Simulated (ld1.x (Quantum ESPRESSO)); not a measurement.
**Pseudopotential generation for protactinium: TM, PBEsol**

Aim: build the potential from the settings below, then test how well it stands in for the atom: other configurations, scattering, ghost states and the plane-wave cutoff that it needs.

Program: ld1.x (Quantum ESPRESSO) 7.5. Reference atom: PBEsol, scalar-relativistic, spherical and spin-unpolarised. All values are calculated.

### 1 The atom and the settings

Typed settings, in words:

- element: protactinium (Pa, Z = 91)
- type: norm-conserving Troullier–Martins (Kleinman–Bylander form)
- frozen core: [Xe] 4f14 5d10
- valence charge: 13
- reference configuration: 5f2 6s2 6p6 6d2 7s1 7p0
- partial waves: 6s (bound): rc 2.05 bohr; 6p (bound): rc 1.95 bohr; 6d (bound): rc 3.40 bohr; 5f (bound): rc 1.15 bohr
- occupied shells without a wave: 7s
- local potential: all-electron potential smoothed inside 1.40 bohr (lloc = -1)
- core correction: not asked for

The outer shells as boxes (Hund's rule for the drawing; the calculation is spin-unpolarised):

```
[Xe] core
4f [↑↓][↑↓][↑↓][↑↓][↑↓][↑↓][↑↓]
5d [↑↓][↑↓][↑↓][↑↓][↑↓]
5f [↑ ][↑ ][  ][  ][  ][  ][  ]
6s [↑↓]
6p [↑↓][↑↓][↑↓]
6d [↑ ][↑ ][  ][  ][  ]
7s [↑ ]
7p [  ][  ][  ]
```

### 2 Generation

Pa.in reads:

```
 &input
   title='Pa', zed=91., rel=1, dft='PBESOL', iswitch=3,
   config='[Rn] 5f2 6d2 7s1 7p0',
   nld=4, rlderiv=3.70, eminld=-5.0, emaxld=5.0, deld=0.02
 /
 &inputp
   pseudotype=2, tm=.true., lloc=-1, rcloc=1.40,
   nlcc=.false.,
   file_pseudopw='Pa.UPF', file_wfcaegen='ae.wfc', file_wfcncgen='nc.wfc', file_beta='beta', file_chi='chi'
 /
4
6S  1  0   2.00   0.00  2.05  2.05  0.0
6P  2  1   6.00   0.00  1.95  1.95  0.0
6D  3  2   2.00   0.00  3.40  3.40  0.0
5F  4  3   2.00   0.00  1.15  1.15  0.0
 &test
   configts(1)='5f2 6s2 6p6 6d2 7s1 7p0'
 /
```

On the command line:

```bash
$ ld1.x < Pa.in > Pa.out
```

The output, Pa.out (without the banner and most projector matrices):

```text
     Program LD1 v.7.5
     --------------------------- All-electron run ----------------------------

     Pa
     scalar relativistic calculation

     atomic number is 91.00
     dft =PBESOL   lsd =0 sic =0 latt =0  beta=0.20 tr2=1.0E-14
     Exchange-correlation= PBESOL
                           (   1   4  10   8   0   0   0)
     mesh =1291 r(mesh) = 100.90107 a.u. xmin = -7.00 dx = 0.01250
     1 Ry =  13.60569312 eV, c = 137.03599908

     n l     nl                  e(Ry)          e(Ha)          e(eV)
     1 0     1S 1( 2.00)     -8306.6179     -4153.3090   -113017.2945
     2 0     2S 1( 2.00)     -1546.5799      -773.2899    -21042.2913
     2 1     2P 1( 6.00)     -1288.9639      -644.4820    -17537.2477
     3 0     3S 1( 2.00)      -388.9044      -194.4522     -5291.3143
     3 1     3P 1( 6.00)      -317.2308      -158.6154     -4316.1444
     4 0     4S 1( 2.00)       -98.2768       -49.1384     -1337.1243
     4 1     4P 1( 6.00)       -74.8654       -37.4327     -1018.5955
     3 2     3D 1(10.00)      -254.1811      -127.0906     -3458.3104
     5 0     5S 1( 2.00)       -21.5964       -10.7982      -293.8342
     5 1     5P 1( 6.00)       -14.4092        -7.2046      -196.0476
     4 2     4D 1(10.00)       -51.0098       -25.5049      -694.0232
     6 0     6S 1( 2.00)        -3.2993        -1.6496       -44.8887
     5 2     5D 1(10.00)        -6.7812        -3.3906       -92.2632
     4 3     4F 1(14.00)       -25.5865       -12.7933      -348.1223
     6 1     6P 1( 6.00)        -1.5911        -0.7956       -21.6483
     5 3     5F 1( 2.00)        -0.1177        -0.0588        -1.6010
     6 2     6D 1( 2.00)        -0.1421        -0.0710        -1.9333
     7 0     7S 1( 1.00)        -0.2846        -0.1423        -3.8718
     7 1     7P 1( 0.00)        -0.0744        -0.0372        -1.0125

     final scf error:  5.7E-15 reached in  30 iterations

     Etot =  -54398.293131 Ry,  -27199.146566 Ha, -740126.482761 eV

     Ekin =   63763.951624 Ry,   31881.975812 Ha,  867552.758100 eV
     Encl = -137546.484408 Ry,  -68773.242204 Ha,-1871415.256999 eV
     Eh   =   20296.363876 Ry,   10148.181938 Ha,  276146.098403 eV
     Exc  =    -912.124223 Ry,    -456.062111 Ha,  -12410.082265 eV

     normalization and overlap integrals

     s(1S/1S) =  1.000000  <r> =   0.0139  <r2> =    0.0003  r(max) =   0.0082
     s(2S/2S) =  1.000000  <r> =   0.0582  <r2> =    0.0040  r(max) =   0.0492
     s(2P/2P) =  1.000000  <r> =   0.0541  <r2> =    0.0036  r(max) =   0.0419
     s(3S/3S) =  1.000000  <r> =   0.1502  <r2> =    0.0259  r(max) =   0.1390
     s(3P/3P) =  1.000000  <r> =   0.1543  <r2> =    0.0276  r(max) =   0.1407
     s(4S/4S) =  1.000000  <r> =   0.3259  <r2> =    0.1198  r(max) =   0.3093
     s(4P/4P) =  1.000000  <r> =   0.3507  <r2> =    0.1396  r(max) =   0.3293
     s(3D/3D) =  1.000000  <r> =   0.1403  <r2> =    0.0230  r(max) =   0.1152
     s(5S/5S) =  1.000000  <r> =   0.6817  <r2> =    0.5193  r(max) =   0.6467
     s(5P/5P) =  1.000000  <r> =   0.7680  <r2> =    0.6617  r(max) =   0.7147
     s(4D/4D) =  1.000000  <r> =   0.3643  <r2> =    0.1527  r(max) =   0.3334
     s(6S/6S) =  1.000000  <r> =   1.5097  <r2> =    2.5464  r(max) =   1.3863
     s(5D/5D) =  1.000000  <r> =   0.9067  <r2> =    0.9338  r(max) =   0.8201
     s(4F/4F) =  1.000000  <r> =   0.3623  <r2> =    0.1539  r(max) =   0.2906
     s(6P/6P) =  1.000000  <r> =   1.8704  <r2> =    3.9429  r(max) =   1.6514
     s(5F/5F) =  1.000000  <r> =   1.6465  <r2> =    3.5724  r(max) =   1.1070
     s(6D/6D) =  1.000000  <r> =   3.4712  <r2> =   14.6039  r(max) =   2.5260
     s(7S/7S) =  1.000000  <r> =   4.2052  <r2> =   20.0247  r(max) =   3.5846
     s(7P/7P) =  1.000000  <r> =   6.3975  <r2> =   47.2738  r(max) =   5.1507

     ------------------------ End of All-electron run ------------------------

     --------------------- Generating NC pseudopotential ---------------------

      Generating local potential from pseudized AE potential:
      Matching radius rcloc =   1.4000

      Local pseudo, rcloc= 1.404 Estimated cut-off energy=    12.65 Ry

      Wfc   6S  rcut= 2.042  Using Troullier-Martins method

      Wfc   6P  rcut= 1.943  Using Troullier-Martins method

      Wfc   6D  rcut= 3.367  Using Troullier-Martins method

      Wfc   5F  rcut= 1.149  Using Troullier-Martins method

       Warning: n=2, l=0 expected 1 nodes, found 2
       Setting wfc to zero for this iteration
       (This warning will only be printed once per wavefunction)

     ------------------- End of pseudopotential generation -------------------

     [... the all-electron block is printed once more ...]


     Computing logarithmic derivative in   3.69844

       Warning: n=3, l=2 expected 0 nodes, found 1
       Setting wfc to zero for this iteration
       (This warning will only be printed once per wavefunction)

       Warning: n=2, l=1 expected 0 nodes, found 1
       Setting wfc to zero for this iteration
       (This warning will only be printed once per wavefunction)

     Message from routine run_pseudo:
     Warning: convergence not achieved
     Computing logarithmic derivative in   3.69844
     Computing the partial wave expansion
     R is outside the sphere for l=    0 j= 0.00
     R is outside the sphere for l=    1 j= 0.00
     R is outside the sphere for l=    2 j= 0.00
     R is outside the sphere for l=    3 j= 0.00

     ---------------------- Testing the pseudopotential ----------------------

     Pa
     scalar relativistic calculation

     atomic number is 91.00   valence charge is 13.00
     dft =PBESOL   lsd =0 sic =0 latt =0  beta=0.20 tr2=1.0E-14
     mesh =1291 r(mesh) = 100.90107 xmin = -7.00 dx = 0.01250

     n l     nl             e AE (Ry)        e PS (Ry)    De AE-PS (Ry)
     4 3     5F   1( 2.00)       -0.11767       -0.11749       -0.00018
     1 0     6S   1( 2.00)       -3.29926       -3.29926        0.00000
     2 1     6P   1( 6.00)       -1.59112       -1.59113        0.00001
     3 2     6D   1( 2.00)       -0.14210       -0.14210        0.00000
     2 0     7S   1( 1.00)       -0.28458       -0.28458        0.00000
     3 1     7P   1( 0.00)       -0.07442       -0.09675        0.02233  !

     eps = 1.6E-10  iter =201

     Etot =  -54398.293131 Ry,  -27199.146566 Ha, -740126.482761 eV
     Etotps =   -79.295440 Ry,     -39.647720 Ha,   -1078.869416 eV

     Ekin =      33.785211 Ry,      16.892606 Ha,     459.671218 eV
     Encl =    -183.846430 Ry,     -91.923215 Ha,   -2501.358111 eV
     Ehrt =      65.365909 Ry,      32.682954 Ha,     889.348496 eV
     Ecxc =      -9.918961 Ry,      -4.959481 Ha,    -134.954343 eV
     Epseu=      15.318832 Ry,       7.659416 Ha,     208.423323 eV

     ---------------------- End of pseudopotential test ----------------------
```

It took 7.8 s on 1 thread, shared host. This counts the later configuration tests of the new file too.

Partial waves on a coarse radial grid (AE all-electron, PS pseudo):

```csv
r (bohr),6p AE,6p PS
0.170,-0.0092,0.0106
0.340,0.1932,0.0436
0.510,-0.3472,0.1025
0.680,-0.4283,0.1921
0.850,-0.1282,0.3159
1.020,0.2547,0.4689
1.190,0.5638,0.6309
1.360,0.7586,0.7682
1.530,0.8505,0.8493
1.700,0.8654,0.8650
1.870,0.8299,0.8299
2.040,0.7650,0.7650
2.210,0.6859,0.6859
2.380,0.6027,0.6027
2.550,0.5218,0.5218
2.720,0.4466,0.4466
2.890,0.3790,0.3790
3.060,0.3194,0.3194
3.230,0.2678,0.2678
3.400,0.2235,0.2235
3.570,0.1859,0.1859
3.740,0.1542,0.1542
3.910,0.1275,0.1275
4.080,0.1053,0.1053
4.250,0.0868,0.0868
4.420,0.0714,0.0714
```

(Continued in part 2 of 2.)
